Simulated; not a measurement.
# Bi: a trial structure relaxed, part 2 of 2

Where does Bi go from the start given, Ba type (Cmmm, No. 65)?

DFT PBE, scalar-relativistic, plane waves, PAW.

### Step 4. Coarse relaxation (candidate A)

input.yaml reads:

```yaml
crystal:
  lattice:
    - [1.5937436203, -3.1536354956, 0.0]
    - [1.5937436203, 3.1536354956, 0.0]
    - [0.0, 0.0, 3.4504354855]
  atoms:
    - { symbol: Bi, position: [0.0, 0.0, 0.0] }
basis:
  ecutwfc: 420
kpoints:
  mp_grid: { grid: [6, 6, 6] }
hamiltonian:
  xc: pbe
scf:
  occupations: { method: gaussian, width: 0.1 }
  lower_state_search: "off"
output:
  forces: true
  stress: true
  eigenvalues: true
relax:
  adjacent_minimum: "off"
  f_tol: 0.04
  max_steps: 70
  cell: { stress_tol: 0.4 }
```

Log:

```text
Warning: RAYON_NUM_THREADS=1 ignored (pool sized by the plan → 1); use --threads N
Engine: dft, x86_64-unknown-linux-gnu
Pseudopotentials: kind: paw
Pseudopotential: Bi, paw, valence charge 15, recommended cutoff 420 eV (normal), Bi.paw
Functional definition: PBE
  parameter kappa = 0.804
  parameter beta = 0.06672455060314922
  exchange = pbe_x(kappa = kappa, mu = beta*pi^2/3)
  correlation = pbe_c(beta = beta)
Crystal: 1 atoms, lattice volume = 34.684 Å³
Basis set: ecut = 420 eV, 665 PW (Γ), exchange–correlation on 48×48×48 points (8 copies of the dense FFT grid, shifted against one another)
Bands: 12, of which v1, the nominal top of the filled ones, is band 8 counted from 1 (7 counted from 0)
Symmetry: 8 space group operations
Space group: Cmmm (ITA 65), of the structure as read, at distance tolerance 3.3e-5 Å
k-points: 52 of 216
Non-local potential: Bi, projectors of the file, l = 0: 2, l = 1: 2, l = 2: 2, l = 3: 2
PAW form: soft (Blöchl's): semilocal exchange-correlation on the pseudo side does not see the compensation charge
PAW one-centre angular grid: Bi, 590 points (default); XC on 64 Gauss nodes
Initial density: superposition of atomic densities (neutral atoms: chi_scale 0, normalization atom), corrected by the library's trained network
Initial wavefunctions: pseudopotential atomic-orbital guess
Functional: x = pbe(κ = 0.804, μ = 0.2195149727645171), c = pbe(β = 0.06672455060314922)
SCF iter   1: F=—  HF=-12396.438556 eV  |F-HF|=—  |Δ(HF+E_count)|=         —  Δρ=3.03e-3  dr2=6.55e-3  ethr=1.77e-3  ⟨swp⟩=5.2  Hψ=3542  notcnv=0
preconditioner: auto → none  [insulator: Δε(μ)=0.136 eV  Ē_g=23.746 eV  σ=0.100 eV  W_gap=0.53  n_scr=8 (ndim 8)  ℏωp=24.4 eV  f_vac=0.000  D(μ)=0.71/eV (n_scr^D=2)  ε∞_Penn≈2.1]
SCF iter   2: F=—  HF=-12396.435474 eV  |F-HF|=—  |Δ(HF+E_count)|=   3.08e-3  Δρ=9.63e-4  dr2=5.14e-4  ethr=4.37e-5  ⟨swp⟩=1.9  Hψ=1318  notcnv=0
SCF iter   3: F=—  HF=-12396.435363 eV  |F-HF|=—  |Δ(HF+E_count)|=   1.11e-4  Δρ=1.95e-4  dr2=1.30e-5  ethr=3.42e-6  ⟨swp⟩=2.3  Hψ=809  notcnv=0
SCF iter   4: F=—  HF=-12396.435373 eV  |F-HF|=—  |Δ(HF+E_count)|=   1.02e-5  Δρ=7.98e-5  dr2=1.69e-6  ethr=8.66e-8  ⟨swp⟩=2.0  Hψ=960  notcnv=0
SCF iter   5: F=—  HF=-12396.435374 eV  |F-HF|=—  |Δ(HF+E_count)|=   1.34e-6  Δρ=2.62e-5  dr2=1.70e-7  ethr=1.13e-8  ⟨swp⟩=1.9  Hψ=654  notcnv=0
SCF iter   6: F=-12396.435374 eV  HF=-12396.435374 eV  |F-HF|=4.70e-9  |Δ(HF+E_count)|=   9.71e-8  Δρ=6.99e-6  dr2=1.28e-8  ethr=6.67e-10  ⟨swp⟩=7.8  Hψ=3016  notcnv=0
SCF 1 converged in 6 iterations: F = -12396.435374 eV  dr2 = 1.28e-8
relax step   1: F+E_penalty+E_count = -12396.43537444 eV  Δ(F+E_penalty+E_count) = +0.000e0 eV  max|allowed force component| = 0.000e0 eV/Å  Δτ_max = 0.0000 Å  P = -0.084 GPa  Ω = 34.684 Å³  (6 SCF iters, dr2 threshold 1.00e-7 eV, accepted)
Crystal: 1 atoms, lattice volume = 34.172 Å³
Initial density: handed on by an earlier stage of this run
Initial wavefunctions: those handed on with the density
iter 1 solved again at ethr=1.43e-5 eV; its pass at ethr=3.10e-3 eV (dr2=2.15e-3 eV) is discarded
SCF iter   1: F=—  HF=-12396.491496 eV  |F-HF|=—  |Δ(HF+E_count)|=         —  Δρ=1.85e-3  dr2=2.08e-3  ethr=1.43e-5  ⟨swp⟩=1.9  Hψ=5587  notcnv=0
preconditioner: auto → none  [insulator: Δε(μ)=0.127 eV  Ē_g=23.808 eV  σ=0.100 eV  W_gap=0.54  n_scr=8 (ndim 8)  ℏωp=24.6 eV  f_vac=0.000  D(μ)=0.69/eV (n_scr^D=0)  ε∞_Penn≈2.1]
SCF iter   2: F=—  HF=-12396.490885 eV  |F-HF|=—  |Δ(HF+E_count)|=   6.11e-4  Δρ=6.75e-4  dr2=2.31e-4  ethr=1.39e-5  ⟨swp⟩=1.6  Hψ=680  notcnv=0
SCF iter   3: F=—  HF=-12396.490852 eV  |F-HF|=—  |Δ(HF+E_count)|=   3.28e-5  Δρ=1.20e-4  dr2=4.15e-6  ethr=1.54e-6  ⟨swp⟩=1.8  Hψ=701  notcnv=0
SCF iter   4: F=—  HF=-12396.490880 eV  |F-HF|=—  |Δ(HF+E_count)|=   2.81e-5  Δρ=9.14e-6  dr2=2.38e-8  ethr=6.67e-10  ⟨swp⟩=5.5  Hψ=3760  notcnv=0
SCF iter   5: F=-12396.490880 eV  HF=-12396.490880 eV  |F-HF|=8.73e-11  |Δ(HF+E_count)|=   5.74e-9  Δρ=1.59e-6  dr2=5.30e-10  ethr=1.59e-10  ⟨swp⟩=2.9  Hψ=2322  notcnv=0
SCF 2 converged in 5 iterations: F = -12396.490880 eV  dr2 = 5.30e-10
relax step   2: F+E_penalty+E_count = -12396.49088008 eV  Δ(F+E_penalty+E_count) = -5.551e-2 eV  max|allowed force component| = 0.000e0 eV/Å  Δτ_max = 0.0000 Å  P = -0.222 GPa  Ω = 34.172 Å³  energy of the carried Pulay correction = +8.968e-5 eV  (5 SCF iters, dr2 threshold 1.00e-7 eV, accepted)
Crystal: 1 atoms, lattice volume = 33.243 Å³
Basis set: ecut = 420 eV, 633 PW (Γ), exchange–correlation on 48×48×48 points (8 copies of the dense FFT grid, shifted against one another)
iter 1 solved again at ethr=8.39e-6 eV; its pass at ethr=3.10e-3 eV (dr2=1.26e-3 eV) is discarded
SCF iter   1: F=—  HF=-12396.499336 eV  |F-HF|=—  |Δ(HF+E_count)|=         —  Δρ=1.70e-3  dr2=1.36e-3  ethr=8.39e-6  ⟨swp⟩=2.1  Hψ=5565  notcnv=0
preconditioner: auto → none  [insulator: Δε(μ)=0.245 eV  Ē_g=23.930 eV  σ=0.100 eV  W_gap=0.66  n_scr=8 (ndim 8)  ℏωp=24.9 eV  f_vac=0.000  D(μ)=0.36/eV (n_scr^D=0)  ε∞_Penn≈2.1]
SCF iter   2: F=—  HF=-12396.498881 eV  |F-HF|=—  |Δ(HF+E_count)|=   4.55e-4  Δρ=6.40e-4  dr2=1.61e-4  ethr=8.39e-6  ⟨swp⟩=1.9  Hψ=692  notcnv=0
SCF iter   3: F=—  HF=-12396.498843 eV  |F-HF|=—  |Δ(HF+E_count)|=   3.86e-5  Δρ=9.00e-5  dr2=1.74e-6  ethr=1.07e-6  ⟨swp⟩=2.1  Hψ=784  notcnv=0
SCF iter   4: F=—  HF=-12396.498848 eV  |F-HF|=—  |Δ(HF+E_count)|=   4.88e-6  Δρ=2.05e-5  dr2=1.20e-7  ethr=6.67e-10  ⟨swp⟩=7.4  Hψ=3648  notcnv=0
SCF iter   5: F=-12396.498848 eV  HF=-12396.498848 eV  |F-HF|=1.20e-9  |Δ(HF+E_count)|=   5.81e-8  Δρ=3.62e-6  dr2=3.29e-9  ethr=6.67e-10  ⟨swp⟩=5.1  Hψ=2148  notcnv=0
SCF 3 converged in 5 iterations: F = -12396.498848 eV  dr2 = 3.29e-9
relax step   3: F+E_penalty+E_count = -12396.49884754 eV  Δ(F+E_penalty+E_count) = -7.967e-3 eV  max|allowed force component| = 0.000e0 eV/Å  Δτ_max = 0.0000 Å  P = +1.330 GPa  Ω = 33.243 Å³  energy of the carried Pulay correction = +2.620e-4 eV  (5 SCF iters, dr2 threshold 1.00e-7 eV, accepted)
Crystal: 1 atoms, lattice volume = 33.978 Å³
Basis set: ecut = 420 eV, 653 PW (Γ), exchange–correlation on 48×48×48 points (8 copies of the dense FFT grid, shifted against one another)
iter 1 solved again at ethr=2.26e-6 eV; its pass at ethr=3.10e-3 eV (dr2=3.39e-4 eV) is discarded
SCF iter   1: F=—  HF=-12396.520003 eV  |F-HF|=—  |Δ(HF+E_count)|=         —  Δρ=9.19e-4  dr2=4.16e-4  ethr=2.26e-6  ⟨swp⟩=2.6  Hψ=5659  notcnv=0
preconditioner: auto → none  [insulator: Δε(μ)=0.294 eV  Ē_g=23.830 eV  σ=0.100 eV  W_gap=0.96  n_scr=8 (ndim 8)  ℏωp=24.7 eV  f_vac=0.000  D(μ)=0.05/eV (n_scr^D=0)  ε∞_Penn≈2.1]
SCF iter   2: F=—  HF=-12396.519868 eV  |F-HF|=—  |Δ(HF+E_count)|=   1.35e-4  Δρ=3.59e-4  dr2=5.27e-5  ethr=2.26e-6  ⟨swp⟩=1.9  Hψ=724  notcnv=0
SCF iter   3: F=—  HF=-12396.519851 eV  |F-HF|=—  |Δ(HF+E_count)|=   1.67e-5  Δρ=4.90e-5  dr2=6.49e-7  ethr=3.52e-7  ⟨swp⟩=1.8  Hψ=715  notcnv=0
SCF iter   4: F=-12396.519852 eV  HF=-12396.519852 eV  |F-HF|=6.92e-8  |Δ(HF+E_count)|=   2.87e-7  Δρ=1.62e-5  dr2=7.91e-8  ethr=6.67e-10  ⟨swp⟩=6.7  Hψ=3382  notcnv=0
SCF 4 converged in 4 iterations: F = -12396.519852 eV  dr2 = 7.91e-8
relax step   4: F+E_penalty+E_count = -12396.51985162 eV  Δ(F+E_penalty+E_count) = -2.100e-2 eV  max|allowed force component| = 0.000e0 eV/Å  Δτ_max = 0.0000 Å  P = -0.339 GPa  Ω = 33.978 Å³  energy of the carried Pulay correction = +1.219e-4 eV  (4 SCF iters, dr2 threshold 1.00e-7 eV, accepted)
Crystal: 1 atoms, lattice volume = 33.981 Å³
Basis set: ecut = 420 eV, 659 PW (Γ), exchange–correlation on 48×48×48 points (8 copies of the dense FFT grid, shifted against one another)
iter 1 solved again at ethr=3.61e-6 eV; its pass at ethr=3.10e-3 eV (dr2=5.41e-4 eV) is discarded
SCF iter   1: F=—  HF=-12396.526795 eV  |F-HF|=—  |Δ(HF+E_count)|=         —  Δρ=1.16e-3  dr2=5.86e-4  ethr=3.61e-6  ⟨swp⟩=2.5  Hψ=5956  notcnv=0
preconditioner: auto → none  [insulator: Δε(μ)=0.534 eV  Ē_g=23.835 eV  σ=0.100 eV  W_gap=1.00  n_scr=8 (ndim 8)  ℏωp=24.7 eV  f_vac=0.000  D(μ)=0.00/eV (n_scr^D=0)  ε∞_Penn≈2.1]
SCF iter   2: F=—  HF=-12396.526655 eV  |F-HF|=—  |Δ(HF+E_count)|=   1.39e-4  Δρ=4.51e-4  dr2=7.30e-5  ethr=3.61e-6  ⟨swp⟩=1.5  Hψ=670  notcnv=0
SCF iter   3: F=—  HF=-12396.526655 eV  |F-HF|=—  |Δ(HF+E_count)|=   3.78e-7  Δρ=6.64e-5  dr2=8.52e-7  ethr=4.87e-7  ⟨swp⟩=2.0  Hψ=751  notcnv=0
SCF iter   4: F=-12396.526657 eV  HF=-12396.526657 eV  |F-HF|=3.06e-8  |Δ(HF+E_count)|=   1.31e-6  Δρ=1.04e-5  dr2=3.60e-8  ethr=6.67e-10  ⟨swp⟩=7.0  Hψ=3543  notcnv=0
SCF 5 converged in 4 iterations: F = -12396.526657 eV  dr2 = 3.60e-8
relax step   5: F+E_penalty+E_count = -12396.52665668 eV  Δ(F+E_penalty+E_count) = -6.805e-3 eV  max|allowed force component| = 0.000e0 eV/Å  Δτ_max = 0.0000 Å  P = -0.463 GPa  Ω = 33.981 Å³  energy of the carried Pulay correction = +1.167e-4 eV  (4 SCF iters, dr2 threshold 1.00e-7 eV, accepted)
Crystal: 1 atoms, lattice volume = 33.771 Å³
iter 1 solved again at ethr=3.06e-7 eV; its pass at ethr=3.10e-3 eV (dr2=4.59e-5 eV) is discarded
SCF iter   1: F=—  HF=-12396.531238 eV  |F-HF|=—  |Δ(HF+E_count)|=         —  Δρ=3.85e-4  dr2=6.03e-5  ethr=3.06e-7  ⟨swp⟩=2.9  Hψ=5919  notcnv=0
preconditioner: auto → none  [insulator: Δε(μ)=0.720 eV  Ē_g=23.866 eV  σ=0.100 eV  W_gap=1.00  n_scr=8 (ndim 8)  ℏωp=24.7 eV  f_vac=0.000  D(μ)=0.00/eV (n_scr^D=0)  ε∞_Penn≈2.1]
SCF iter   2: F=—  HF=-12396.531233 eV  |F-HF|=—  |Δ(HF+E_count)|=   5.79e-6  Δρ=1.54e-4  dr2=7.74e-6  ethr=3.06e-7  ⟨swp⟩=1.8  Hψ=692  notcnv=0
SCF iter   3: F=—  HF=-12396.531233 eV  |F-HF|=—  |Δ(HF+E_count)|=   4.58e-7  Δρ=2.33e-5  dr2=1.06e-7  ethr=5.16e-8  ⟨swp⟩=2.0  Hψ=751  notcnv=0
SCF iter   4: F=-12396.531233 eV  HF=-12396.531233 eV  |F-HF|=7.35e-9  |Δ(HF+E_count)|=   1.73e-7  Δρ=5.17e-6  dr2=8.13e-9  ethr=6.67e-10  ⟨swp⟩=6.7  Hψ=3112  notcnv=0
SCF 6 converged in 4 iterations: F = -12396.531233 eV  dr2 = 8.13e-9
relax step   6: F+E_penalty+E_count = -12396.53123329 eV  Δ(F+E_penalty+E_count) = -4.577e-3 eV  max|allowed force component| = 0.000e0 eV/Å  Δτ_max = 0.0000 Å  P = -0.167 GPa  Ω = 33.771 Å³  energy of the carried Pulay correction = +1.583e-4 eV  (4 SCF iters, dr2 threshold 1.00e-7 eV, accepted)
Initial wavefunctions: pseudopotential atomic-orbital guess (no wavefunctions were taken with the density)
iter 1 solved again at ethr=2.09e-7 eV; its pass at ethr=3.10e-3 eV (dr2=3.13e-5 eV) is discarded
SCF iter   1: F=—  HF=-12396.530087 eV  |F-HF|=—  |Δ(HF+E_count)|=         —  Δρ=7.26e-4  dr2=4.58e-6  ethr=2.09e-7  ⟨swp⟩=3.3  Hψ=5334  notcnv=0
preconditioner: auto → none  [insulator: Δε(μ)=0.725 eV  Ē_g=23.865 eV  σ=0.100 eV  W_gap=1.00  n_scr=8 (ndim 8)  ℏωp=24.7 eV  f_vac=0.000  D(μ)=0.00/eV (n_scr^D=0)  ε∞_Penn≈2.1]
SCF iter   2: F=—  HF=-12396.530960 eV  |F-HF|=—  |Δ(HF+E_count)|=   8.73e-4  Δρ=3.63e-4  dr2=1.12e-6  ethr=3.05e-8  ⟨swp⟩=1.8  Hψ=696  notcnv=0
SCF iter   3: F=—  HF=-12396.531240 eV  |F-HF|=—  |Δ(HF+E_count)|=   2.80e-4  Δρ=1.98e-5  dr2=5.46e-8  ethr=7.45e-9  ⟨swp⟩=2.1  Hψ=773  notcnv=0
SCF iter   4: F=-12396.531240 eV  HF=-12396.531240 eV  |F-HF|=7.40e-10  |Δ(HF+E_count)|=   4.87e-7  Δρ=1.52e-6  dr2=5.36e-10  ethr=4.27e-12  ⟨swp⟩=6.2  Hψ=3493  notcnv=0
SCF 7 converged in 4 iterations: F = -12396.531240 eV  dr2 = 5.36e-10
relax step   7: F+E_penalty+E_count = -12396.53124006 eV  Δ(F+E_penalty+E_count) = -6.770e-6 eV  max|allowed force component| = 0.000e0 eV/Å  Δτ_max = 0.0000 Å  P = -0.155 GPa  Ω = 33.771 Å³  stress off target by 1.63e-1 GPa  SCF on the basis re-selected at this cell (its energy is not comparable with the rows above)  (4 SCF iters)
basis re-selected at this cell: Δ(F+E_penalty+E_count) = -6.770e-6 eV, ΔP = +0.011 GPa vs the last step (what re-selecting the basis moved, of the pressure what is left beyond the Pulay correction that the steps carried, after the strain that the cell walked since its last selection, with what the two solves' SCF thresholds leave and, on support functions, any second-order correction that the steps lacked; it is no measure of the basis error at this ecutwfc). This SCF's stress stands 1.63e-1 GPa from its target on what of the cell is left free (relax.cell.stress_tol is 4.00e-1 GPa) and its largest allowed force component is 0.00e0 eV/Å (relax.f_tol is 4.00e-2 eV/Å): within both
SCF converged after 4 iterations
Free energy (F): -12396.531240 eV
Harris-Foulkes:  -12396.531240 eV  (|F-HF|=7.40e-10)
Internal energy: -12396.531240 eV  (E = F + TS)
E sigma→0 (E₀):  -12396.531240 eV
Fermi energy:    10.359154 eV
--- Per-component energies (eV) ---
  E_band       = -100.430488
  E_kinetic    = 301.770918
  E_local      = -1488.535024  (includes V_loc(G=0)·N_el)
  E_nonlocal   = 559.689825
  E_hartree    = 478.327026
  E_xc         = -151.156562
  E_vxc        = -144.062046  (∫ρ·V_xc dr)
  E_paw        = -10663.040247  (= ΣΔE_a)
  E_vpaw       = -285.947165  (= ΣTr[D̂ρ^β])
  E_aug_tail   = -0.000430  (compensation charges beyond the density's cutoff)
  E_ewald      = -1433.586746
  E_smearing   = -0.000000  (= −TS)
  E_closure    = -0.000000  (closes the sum)
  Σ components = -12396.531240   (vs F -12396.531240, Δ=0.00e0)
--- Forces (eV/Å), atoms counted from 1 ---
  atom   1  Bi    -0.00000000     0.00000000     0.00000000
  max |Σ_I F_I| component: 9.86e-32 eV/Å
--- Stress (GPa, compression-positive) ---
       -0.162619       0.000000       0.000000
        0.000000      -0.161182       0.000000
        0.000000       0.000000      -0.141557
  P = ⅓ Tr σ = -0.1551 GPa (-1.551 kbar)
--- Band table (eV; the first three rows and the last of 52) ---
  k-point 0: bands = ["-12.6532", "-12.5007", "-12.5007", "-12.3377", "-12.3377", "-2.7226", "13.9984", "14.1677", "14.1679", "17.4157", "18.6474", "19.7063"]
  k-point 1: bands = ["-12.5728", "-12.4976", "-12.4976", "-12.3633", "-12.3633", "-2.3565", "10.7306", "14.5851", "14.5854", "18.2370", "20.0410", "20.9730"]
  k-point 2: bands = ["-12.4914", "-12.4914", "-12.4141", "-12.4141", "-12.4116", "-1.3767", "7.0470", "15.5909", "15.5911", "19.1446", "20.9315", "21.8458"]
  k-point 51: bands = ["-12.5189", "-12.5146", "-12.4573", "-12.3487", "-12.2211", "1.6097", "7.5786", "7.6006", "13.3616", "13.5745", "18.6619", "19.0460"]
--- Relaxed structure (6 steps of the walk, 6 accepted, 1 SCFs on fresh bases) ---
  F+E_penalty+E_count = -12396.53124006 eV   max|allowed force component| = 0.000e0 eV/Å   (the final SCF, on the basis selected at the relaxed cell)
  cell:  # Å, volume = 33.7712 Å³
    - [1.747665242093045, -3.026980322008967, -5.300390579630903e-32]
    - [1.747665242093045, 3.026980322008967, -3.0914635248177595e-33]
    - [-5.950041776435185e-32, 2.730494095176934e-32, 3.1918929234508]
  atoms:
    - { symbol: Bi, position: [0.0, 0.0, 0.0] }
```

It took 5.9 s on 1 thread of an x86-64 CPU, shared host; peak memory 0.41 GiB.

Step by step:

| step | E - E(step 1) (eV/cell) | largest force component (eV/Å) | pressure (GPa) | volume (Å³) |
| --- | --- | --- | --- | --- |
| 1 | 0.0000 | 0.0000 | -0.08 | 34.68 |
| 2 | -0.0555 | 0.0000 | -0.22 | 34.17 |
| 3 | -0.0635 | 0.0000 | 1.33 | 33.24 |
| 4 | -0.0845 | 0.0000 | -0.34 | 33.98 |
| 5 | -0.0913 | 0.0000 | -0.46 | 33.98 |
| 6 | -0.0959 | 0.0000 | -0.17 | 33.77 |
| 7 | -0.0959 | 0.0000 | -0.16 | 33.77 |

Step 1 is the start. Step 7 repeats the geometry before it on a plane-wave basis chosen anew for that cell, so its energy need not be comparable with the rows above.

Lengths and angles in the start's conventional setting:

|  | before | after | change |
| --- | --- | --- | --- |
| a (Å) | 3.187 | 3.495 | +9.7 % |
| b (Å) | 6.307 | 6.054 | -4.0 % |
| c (Å) | 3.450 | 3.192 | -7.5 % |
| volume (Å³/atom) | 34.68 | 33.77 | -2.6 % |
| shortest distance (Å) | 3.187 | 3.192 | +0.1 % |
| space group (0.01 Å) | Cmmm | P6/mmm | changed |

### Step 5. The relaxation (candidate A)

input.yaml reads:

```yaml
crystal:
  lattice:
    - [3.4953024805, 0.0, 0.0]
    - [-1.7476512402, 3.027020742, 0.0]
    - [0.0, 0.0, 3.1918929235]
  atoms:
    - { symbol: Bi, position: [0.0, 0.0, 0.0] }
basis:
  ecutwfc: 420
kpoints:
  mp_grid: { grid: [15, 15, 14] }
hamiltonian:
  xc: pbe
scf:
  occupations: { method: gaussian, width: 0.1 }
output:
  forces: true
  stress: true
  eigenvalues: true
relax:
  adjacent_minimum: "off"
  f_tol: 0.01
  max_steps: 80
  cell: { stress_tol: 0.05 }
```

Log, shortened:

```text
Warning: RAYON_NUM_THREADS=1 ignored (pool sized by the plan → 1); use --threads N
[...]
[... 3 set-up lines as earlier in the session ...]
[...]
Crystal: 1 atoms, lattice volume = 33.771 Å³
Basis set: ecut = 420 eV, 653 PW (Γ), exchange–correlation on 48×48×48 points (8 copies of the dense FFT grid, shifted against one another)
Bands: 12, of which v1, the nominal top of the filled ones, is band 8 counted from 1 (7 counted from 0)
Symmetry: 24 space group operations
Space group: P6/mmm (ITA 191), of the structure as read, at distance tolerance 3.2e-5 Å
k-points: 216 of 3150
[...]
SCF iter   1: F=—  HF=-12396.466412 eV  |F-HF|=—  |Δ(HF+E_count)|=         —  Δρ=2.69e-3  dr2=4.21e-3  ethr=1.77e-3  ⟨swp⟩=5.2  Hψ=14658  notcnv=0
[...]
Entropy (-TS):   -0.004218 eV (-4.218 meV/atom)
Fermi energy:    10.431900 eV
[...]
--- Forces (eV/Å), atoms counted from 1 ---
  atom   1  Bi     0.00000000     0.00000000     0.00000000
[...]
--- Stress (GPa, compression-positive) ---
        0.000915       0.000000      -0.000000
        0.000000       0.000915       0.000000
       -0.000000       0.000000      -0.003392
  P = ⅓ Tr σ = -0.0005 GPa (-0.005 kbar)
--- Band table (eV; the first three rows and the last of 216) ---
  k-point 0: bands = ["-12.6177", "-12.5164", "-12.5164", "-12.3495", "-12.3495", "-2.7297", "13.1483", "14.7023", "14.7023", "16.9654", "18.8555", "19.8948"]
[...]
--- Relaxed structure (4 steps of the walk, 4 accepted, 1 SCFs on fresh bases) ---
  F+E_penalty+E_count = -12396.48315776 eV   max|allowed force component| = 0.000e0 eV/Å   (the final SCF, on the basis selected at the relaxed cell)
  cell:  # Å, volume = 33.7733 Å³
    - [3.4399974055278366, -2.8410745753578552e-11, 0.0]
    - [-1.7199987027393138, 2.979125142153871, 0.0]
    - [0.0, 0.0, 3.2955394242041227]
  atoms:
    - { symbol: Bi, position: [0.0, 0.0, 0.0] }
```

It took 14 s on 1 thread of an x86-64 CPU, shared host; peak memory 0.47 GiB.

The steps of the relaxation:

| step | E - E(step 1) (eV/cell) | largest force component (eV/Å) | pressure (GPa) | volume (Å³) |
| --- | --- | --- | --- | --- |
| 1 | 0.0000 | 0.0000 | 0.15 | 33.77 |
| 2 | -0.0189 | 0.0000 | -0.25 | 33.96 |
| 3 | -0.0191 | 0.0000 | 0.00 | 33.77 |
| 4 | -0.0191 | 0.0000 | 0.00 | 33.77 |
| 5 | -0.0190 | 0.0000 | 0.00 | 33.77 |

Step 1 is the start. Step 5 repeats the geometry before it on a plane-wave basis chosen anew for that cell, so its energy need not be comparable with the rows above.

|  | before | after | change |
| --- | --- | --- | --- |
| a (Å) | 3.495 | 3.440 | -1.6 % |
| b (Å) | 3.495 | 3.440 | -1.6 % |
| c (Å) | 3.192 | 3.296 | +3.2 % |
| volume (Å³/atom) | 33.77 | 33.77 | 0.0 % |
| shortest distance (Å) | 3.192 | 3.296 | +3.2 % |
| space group (0.01 Å) | P6/mmm | P6/mmm | same |

The run keeps the 24 symmetry operations of the start, so it could not have lowered the symmetry.

### Step 6. Results

The summary covers parts 1 to 2. Changes of volume or cell count from the first structure of part 1.

Rows marked E are candidates relaxed earlier by the same steps.

| candidate | start | space group at the end | atoms | volume (Å³/atom) | energy above the lowest (meV/atom) | gap on the mesh (eV) |
| --- | --- | --- | --- | --- | --- | --- |
| E1 | simple hexagonal type (P6/mmm, No. 191) | P6/mmm | 1 | 33.70 | 0.0 | 0.00 |
| A | Ba type (Cmmm, No. 65) | P6/mmm | 1 | 33.77 | 2.9 | 0.00 |
| E2 | graphite type (P6_3/mmc, No. 194) | P6_3/mmc | 4 | 41.05 | 255.8 | 0.00 |

In words: E1 and A end within 2.9 meV/atom of each other in the same space group, most likely the same structure. The ranking holds among these candidates alone. Candidate A ended in another space group than at the start: Cmmm to P6/mmm. Spin-orbit coupling is left out for Bi.
